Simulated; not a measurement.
**YSb (P6_3/mmc, relaxed from the wurtzite prototype): testing the settings of optics runs**

Which of these optics inputs for YSb (P6_3/mmc, relaxed from the wurtzite prototype) end well? Each is run as it stands.

Computed with an electronic-structure code (plane waves, PAW; the settings change from run to run, as each input shows, unless a step's input says otherwise).

3 further runs of the same task are left out: 3 that didn't finish. Runs told in other sessions of the task aren't counted.

## 1. The structure to begin with

The structure is hexagonal, space group P6_3/mmc (No. 194). The conventional cell has a = 5.274 Å, b = 5.274 Å, c = 6.135 Å, α = 90.00°, β = 90.00°, γ = 120.00°. Y (site symmetry -6m2) is surrounded by 5 Sb at 3.05 to 3.07 Å. Sb (site symmetry -6m2) is surrounded by 5 Y at 3.05 to 3.07 Å.

Structure file:

```cif
data_structure
_symmetry_space_group_name_H-M 'P6_3/mmc'
_symmetry_Int_Tables_number 194
_cell_length_a 5.2741
_cell_length_b 5.2741
_cell_length_c 6.1352
_cell_angle_alpha 90.000
_cell_angle_beta 90.000
_cell_angle_gamma 120.000
_cell_volume 147.79
loop_
_atom_site_label
_atom_site_type_symbol
_atom_site_symmetry_multiplicity
_atom_site_Wyckoff_symbol
_atom_site_fract_x
_atom_site_fract_y
_atom_site_fract_z
_atom_site_occupancy
Y1 Y 2 d 0.33333 0.66667 0.75000 1
Sb1 Sb 2 c 0.33333 0.66667 0.25000 1
```

Cell and atoms come from an earlier r2SCAN relaxation. No run includes spin-orbit coupling, which matters for Sb.

For scale, an earlier run with the standard settings (PBE, 6×6×4, gaussian width 0.1 eV, scissors 0 eV) gave tallest peak of ε₂: 13.6 at 3.00 eV.

## 2. Try 1

Contents of input.yaml:

```yaml
crystal:
  lattice:
    - [5.274115794, 0.0, 0.0]
    - [-2.637057897, 4.5675182601, 0.0]
    - [0.0, 0.0, 6.1352054424]
  atoms:
    - { symbol: "Y", position: [0.3333333333, 0.6666666667, -0.0624996547] }
    - { symbol: "Y", position: [0.6666666667, 0.3333333333, 0.4375003453] }
    - { symbol: Sb, position: [0.3333333333, 0.6666666667, 0.4374996547] }
    - { symbol: Sb, position: [0.6666666667, 0.3333333333, 0.9374996547] }
kpoints:
  mp_grid: { grid: [6, 6, 2] }
hamiltonian:
  xc: lda
scf:
  occupations: { method: fermi_dirac, width: 0.02 }
output:
  optics:
    e_range: [0, 20]
    de: 0.1
    sigma: 0.4
    scissors: 0
    scheme: fermi_dirac
    drude_damping: 0.2
    bands: { spectra_wanted_up_to: 20 }
```

Run with:

```bash
dft run input.yaml --threads 4 --pin off --max-ram 3686MiB --backend cpu --events-out ev --progress --plain --runs-dir out
```

Log:

```text
Warning: the atoms were moved onto the symmetric positions of the space group found under crystal.symmetry.tolerance 1.0e-5 (fractional; no operation is sought that the atoms, as they stand in a round, miss by more than twice it, and no atom is moved by as much as it), and the run uses the moved positions. Before a round's move an operation carried an atom to 4.24e-6 Å from where it should land, the largest such distance. Atom 0 (counting from 0) moved farthest, by 2.12e-6 Å; the longest move in fractions of the cell, of whichever atom, is 0.03 of the tolerance, in 1 round. To run the atoms as typed, lower crystal.symmetry.tolerance until the operations that they miss are no longer found, or set crystal.symmetry.detect: false (a key that needs symmetry detection or time reversal refuses this as the deck is read). The positions used, in the order of the run's atom list: position: [0.3333333333333333, 0.6666666666666666, -0.06250000000000003]; position: [0.6666666666666666, 0.3333333333333333, 0.4375]; position: [0.3333333333333333, 0.6666666666666666, 0.4375]; position: [0.6666666666666666, 0.3333333333333333, 0.9375]; The lattice was moved too: crystal.lattice keeps the space group found at crystal.symmetry.tolerance 1.0e-5 only nearly: the operation that it misses by the most changes a squared length by the fraction 1.80e-12. The run uses the lattice that is a stretch of the typed one, with no rotation, onto the one that keeps every operation to a double's rounding (on a very oblique basis the stretch itself rounds by more); the deck's lattice vector that moved farthest moved by 2.73e-12 Å. To run the lattice as typed, set crystal.symmetry.detect: false, as for the atoms. crystal.lattice made exact, in Å and degrees: [[5.274115793997266, 0.0, 0.0], [-2.637057896998633, 4.567518260102368, 0.0], [0.0, 0.0, 6.1352054424]]. Pasted over the deck's crystal.lattice, beside positions in fractional coordinates, it runs the same cell (given as lengths and angles, that cell in the form's own orientation, a rigid turn of the misfit's size from the one run here, for which a checkpoint.post_process_only pass over this run's state can be refused: where this run relaxes nothing, give such a pass this deck's own crystal.lattice, as typed; behind a relaxation, as crystal.lattice, the state's own cell, identity.cell in its checkpoint.json), and a matrix so pasted ends this notice, except on a very skew basis of the lattice, where the rounding of the pasted numbers themselves can read as a misfit: the cell is then moved again, and that move is told again. The lattice as run is in this notice's lattice.as_run_ang field (Run.prep()["deck_notices"] in Python, the deck_notice line of an events file, deck_notices of dft run --dry-run=json, or deck_notices in record.json in the deck's checkpoint.write directory).
Warning: RAYON_NUM_THREADS=4 ignored (pool sized by the plan → 4); use --threads N
Engine: dft, aarch64-unknown-linux-gnu
Pseudopotentials: kind: paw
Pseudopotential: Y, paw, valence charge 11, recommended cutoff 420 eV (normal), Y.paw
Pseudopotential: Sb, paw, valence charge 15, recommended cutoff 420 eV (normal), Sb.paw
Functional definition: SPW92
  exchange = slater_x
  correlation = pw_c
Crystal: 4 atoms, lattice volume = 147.795 Å³
Basis set: ecut = 420 eV, 2943 PW (Γ)
Bands: 32, of which v1, the nominal top of the filled ones, is band 26 counted from 1 (25 counted from 0)
Symmetry: 24 space group operations
Space group: P63/mmc (ITA 194), of the structure as read, at distance tolerance 5.3e-5 Å
k-points: 14 of 72
Non-local potential: Y, projectors of the file, l = 0: 3, l = 1: 2, l = 2: 2, l = 3: 1
Non-local potential: Sb, projectors of the file, l = 0: 2, l = 1: 2, l = 2: 2, l = 3: 2
PAW form: soft (Blöchl's): semilocal exchange-correlation on the pseudo side does not see the compensation charge
PAW frozen core: Y, regenerated for the run's functional, and the local potential with it (the file was generated under x = pbe(κ = 0.804, μ = 0.2195149727645171), c = pbe(β = 0.06672455060314922))
PAW frozen core: Sb, regenerated for the run's functional, and the local potential with it (the file was generated under x = pbe(κ = 0.804, μ = 0.2195149727645171), c = pbe(β = 0.06672455060314922))
PAW one-centre angular grid: Y, 590 points (default); XC on 64 Gauss nodes
PAW one-centre angular grid: Sb, 590 points (default); XC on 64 Gauss nodes
Initial density: superposition of atomic densities (neutral atoms: chi_scale 0, normalization atom), corrected by the library's trained network
Initial wavefunctions: pseudopotential atomic-orbital guess
Functional: x = slater, c = lda
SCF iter   1: F=—  HF=-20166.247826 eV  |F-HF|=—  |Δ(HF+E_count)|=         —  Δρ=5.90e-3  dr2=2.34e-2  ethr=1.77e-3  ⟨swp⟩=6.8  Hψ=1783  notcnv=0
preconditioner: auto → Resta (q_TF=auto, 2.292 Å⁻¹)  ε∞=5.7  [insulator: Δε(μ)=0.231 eV  Ē_g=5.611 eV  σ=0.020 eV  W_gap=0.53  n_scr=22 (ndim 8)  ℏωp=12.2 eV  f_vac=0.099  D(μ)=0.77/eV (n_scr^D=0)  ε∞_Penn≈5.7]
SCF iter   2: F=—  HF=-20166.244916 eV  |F-HF|=—  |Δ(HF+E_count)|=   2.91e-3  Δρ=2.97e-3  dr2=6.86e-3  ethr=4.51e-5  ⟨swp⟩=2.4  Hψ=773  notcnv=0  defer=16
SCF iter   3: F=—  HF=-20166.243901 eV  |F-HF|=—  |Δ(HF+E_count)|=   1.01e-3  Δρ=3.85e-4  dr2=3.46e-4  ethr=1.32e-5  ⟨swp⟩=2.7  Hψ=794  notcnv=0  defer=18
SCF iter   4: F=—  HF=-20166.243912 eV  |F-HF|=—  |Δ(HF+E_count)|=   1.11e-5  Δρ=9.24e-5  dr2=3.60e-5  ethr=6.66e-7  ⟨swp⟩=2.0  Hψ=497  notcnv=0  defer=18
SCF iter   5: F=—  HF=-20166.243923 eV  |F-HF|=—  |Δ(HF+E_count)|=   1.09e-5  Δρ=3.29e-5  dr2=3.61e-6  ethr=6.93e-8  ⟨swp⟩=2.0  Hψ=534  notcnv=0  defer=18
SCF iter   6: F=—  HF=-20166.243920 eV  |F-HF|=—  |Δ(HF+E_count)|=   2.92e-6  Δρ=1.30e-5  dr2=4.03e-7  ethr=6.94e-9  ⟨swp⟩=2.0  Hψ=739  notcnv=0  defer=18
SCF iter   7: F=—  HF=-20166.243920 eV  |F-HF|=—  |Δ(HF+E_count)|=   8.55e-8  Δρ=2.83e-6  dr2=2.02e-8  ethr=7.76e-10  ⟨swp⟩=2.0  Hψ=762  notcnv=0  defer=18
SCF iter   8: F=—  HF=-20166.243920 eV  |F-HF|=—  |Δ(HF+E_count)|=   1.27e-9  Δρ=4.27e-7  dr2=2.75e-10  ethr=3.88e-11  ⟨swp⟩=3.0  Hψ=678  notcnv=0  defer=18
SCF iter   9: F=-20166.243920 eV  HF=-20166.243920 eV  |F-HF|=0.00e0  |Δ(HF+E_count)|=  3.49e-10  Δρ=6.01e-8  dr2=6.52e-12  ethr=1.00e-12  ⟨swp⟩=7.2  Hψ=1443  notcnv=0
SCF 1 converged in 9 iterations: F = -20166.243920 eV  dr2 = 6.52e-12
NSCF: frozen V_eff on 14 k-points
Optics k sum: 0 of 14 k-points
[...]
output.optics: what the bands over the 103 summed would add to eps1, eps2 and the energy-loss function is held between a lower and an upper bound (6 Lanczos steps). eps1, eps2 and their loss function (loss_summed_bands) are given on every row as the summed bands alone make them. Along an axis, on a row where the two bounds hold the loss function to about 1 % of the greater of itself and 0.5 % of |1/eps|, its cell (loss_completed) is given, with the completed eps1 and eps2 that it is formed of (a cell that is left empty reads nan in the table and null in the record). The two bounds hold it so along every axis on all 200 rows up to 20.000 eV. The run works to bound the rows up to 20.000 eV and no higher ones: a peak of the loss function over that energy may be left empty with no warning. To have the run work for it, set output.optics.bands.spectra_wanted_up_to to a higher energy. perfect_screening_sum, loss_f_sum_n_eff and, beside carriers, perfect_screening_limit are those of loss_summed_bands: over the bounded function the two sums would run over rows that are not all bounded, and lack what the bands left out lay past the top of the energy grid. Bounded is said of the bands left out alone, which are those that the basis at basis.ecutwfc holds: it says nothing of that cutoff, of the k-point mesh, of what the sum inside its cells errs by (eps2_relative_error), of the factors of all_electron_strengths, nor of how far the SCF is converged. The bands left out are taken at the k-points, and what their mean over the points' cells stands off that by is in neither bound: the run's estimate of it, which the test of a row counts in, is 0.13 % of |eps| at the most among the values given; where the mean stood off by over 0.5 % the points' spread read 0.1 to 3 times that
SCF converged after 9 iterations
Free energy (F): -20166.243920 eV
Harris-Foulkes:  -20166.243920 eV  (|F-HF|=0.00e0)
Internal energy: -20166.243003 eV  (E = F + TS)
E sigma→0 (E₀):  -20166.243462 eV
Entropy (-TS):   -0.000918 eV (-0.229 meV/atom)
Fermi energy:    7.046924 eV
--- Per-component energies (eV) ---
  E_band       = -693.005580
  E_kinetic    = 1027.565684
  E_local      = -5394.922916  (includes V_loc(G=0)·N_el)
  E_nonlocal   = 842.272581
  E_hartree    = 2266.755738
  E_xc         = -618.888306
  E_vxc        = -591.510458  (∫ρ·V_xc dr)
  E_paw        = -14305.197763  (= ΣΔE_a)
  E_vpaw       = -1109.922020  (= ΣTr[D̂ρ^β])
  E_aug_tail   = -0.000001  (compensation charges beyond the density's cutoff)
  E_ewald      = -3985.604839
  E_core_change = 1.776819  (= ΣΔE_core)
  E_smearing   = -0.000918  (= −TS)
  E_closure    = 0.000000  (closes the sum)
  Σ components = -20166.243920   (vs F -20166.243920, Δ=0.00e0)
--- Band table (eV; the first three rows and the last of 14) ---
  k-point 0: bands = ["-35.9306", "-35.9252", "-20.7281", "-20.7257", "-20.6936", "-20.6936", "-20.6931", "-20.6931", "-20.6885", "-20.6885", "-20.6834", "-20.6834", "-15.9698", "-15.9688", "-15.9688", "-15.9403", "-15.9403", "-15.8991", "-2.3546", "-1.3580", "4.7258", "5.1517", "5.1517", "5.5839", "5.5839", "7.7543", "7.9182", "7.9182", "8.4869", "9.6290", "9.6290", "9.7053"]
  k-point 1: bands = ["-35.9277", "-35.9277", "-20.7344", "-20.7344", "-20.6945", "-20.6945", "-20.6945", "-20.6945", "-20.6850", "-20.6850", "-20.6850", "-20.6850", "-15.9539", "-15.9539", "-15.9539", "-15.9539", "-15.9243", "-15.9243", "-1.6974", "-1.6974", "4.6326", "4.6326", "5.1625", "5.1625", "5.1625", "5.1625", "9.3737", "9.3737", "9.3737", "9.3737", "9.4455", "9.4455"]
  k-point 2: bands = ["-35.9302", "-35.9254", "-20.7286", "-20.7266", "-20.6932", "-20.6923", "-20.6921", "-20.6914", "-20.6886", "-20.6883", "-20.6837", "-20.6832", "-15.9727", "-15.9717", "-15.9653", "-15.9466", "-15.9411", "-15.9029", "-2.2459", "-1.3500", "4.8008", "4.9334", "5.1662", "5.3894", "5.8213", "6.9492", "7.7882", "8.6442", "8.8526", "9.7698", "9.8024", "9.8249"]
  k-point 13: bands = ["-35.9274", "-35.9274", "-20.7372", "-20.7372", "-20.6910", "-20.6910", "-20.6870", "-20.6870", "-20.6864", "-20.6864", "-20.6856", "-20.6856", "-15.9988", "-15.9988", "-15.9660", "-15.9660", "-15.8960", "-15.8960", "-1.3348", "-1.3348", "3.6919", "3.6919", "5.1789", "5.1789", "5.8255", "5.8255", "8.1935", "8.1935", "9.6300", "9.6300", "9.6898", "9.6898"]
```

It took 94 s on 4 threads of Arm Neoverse V2, shared host; peak memory 1 GiB.

optics.tsv begins:

```
# eps2_relative_error = 0.0029
# drude_weight_relative_error = 0.6329
# drude_damping_ev = 2e-1
# drude_plasma_energy_squared_ev2(xx yy zz xy xz yz) = 0.587825 0.587825 2.865057 0.000000 -0.000000 0.000000
# drude_plasma_energy_ev(xx yy zz) = 0.766698 0.766698 1.692648
# f_sum_n_eff(xx yy zz) = 40.345727 40.345727 40.314889 of n_electrons = 52.000000
# n_bands = 103
# n_bands_set_by = photon_energy
# valid_up_to_ev = 25.421650
```

The dielectric function from optics.tsv (yy equals xx), one row in 5:

```
E (eV)  ε₂ xx   ε₂ zz  ε₁ xx   ε₁ zz
  0.10  23.82  116.43   1.15  -32.44
  0.60   2.52   11.98  11.46   13.79
  1.10   4.07   12.89  12.10   12.34
  1.60   5.89   12.20  11.58    9.43
  2.10   7.84   11.95  10.55    7.69
  2.60   9.72   12.17   8.55    5.55
  3.10  10.46   11.55   5.72    3.09
  3.60   9.89   10.14   3.37    1.50
  4.10   9.09    9.22   1.90    0.95
  4.60   8.47    9.13   0.62   -0.01
  5.10   7.56    8.42  -0.67   -1.64
  5.60   6.33    6.96  -1.54   -2.80
  6.10   5.09    5.41  -1.97   -3.31
  6.60   3.94    3.98  -2.03   -3.35
  7.10   3.04    2.80  -1.77   -3.05
  7.60   2.46    1.91  -1.39   -2.52
  8.10   2.19    1.38  -1.04   -1.90
  8.60   2.08    1.16  -0.93   -1.41
  9.10   1.85    1.02  -0.99   -1.11
  9.60   1.51    0.85  -0.97   -0.87
 10.10   1.19    0.72  -0.84   -0.59
 10.60   0.96    0.72  -0.65   -0.34
 11.10   0.83    0.80  -0.47   -0.25
 11.60   0.74    0.80  -0.36   -0.30
 12.10   0.62    0.65  -0.28   -0.35
 12.60   0.50    0.44  -0.18   -0.29
 13.10   0.40    0.28  -0.07   -0.14
 13.60   0.32    0.20   0.05    0.02
 14.10   0.27    0.17   0.16    0.16
 14.60   0.23    0.15   0.26    0.26
 15.10   0.21    0.13   0.34    0.34
 15.60   0.20    0.11   0.41    0.42
 16.10   0.17    0.10   0.46    0.49
 16.60   0.14    0.09   0.52    0.56
 17.10   0.11    0.08   0.59    0.62
 17.60   0.10    0.08   0.66    0.67
 18.10   0.10    0.08   0.72    0.73
 18.60   0.10    0.08   0.78    0.78
 19.10   0.10    0.07   0.82    0.82
 19.60   0.09    0.07   0.87    0.87
```

Tallest peaks of ε₂ (mean of the periodic axes): 10.9 at 2.90 eV. At the low end of the range, 0.10 eV, ε₂ stands higher still (54.7). The bands are partly filled, so the low end hangs on the mesh and the damping.

[end of part 1 of 2]
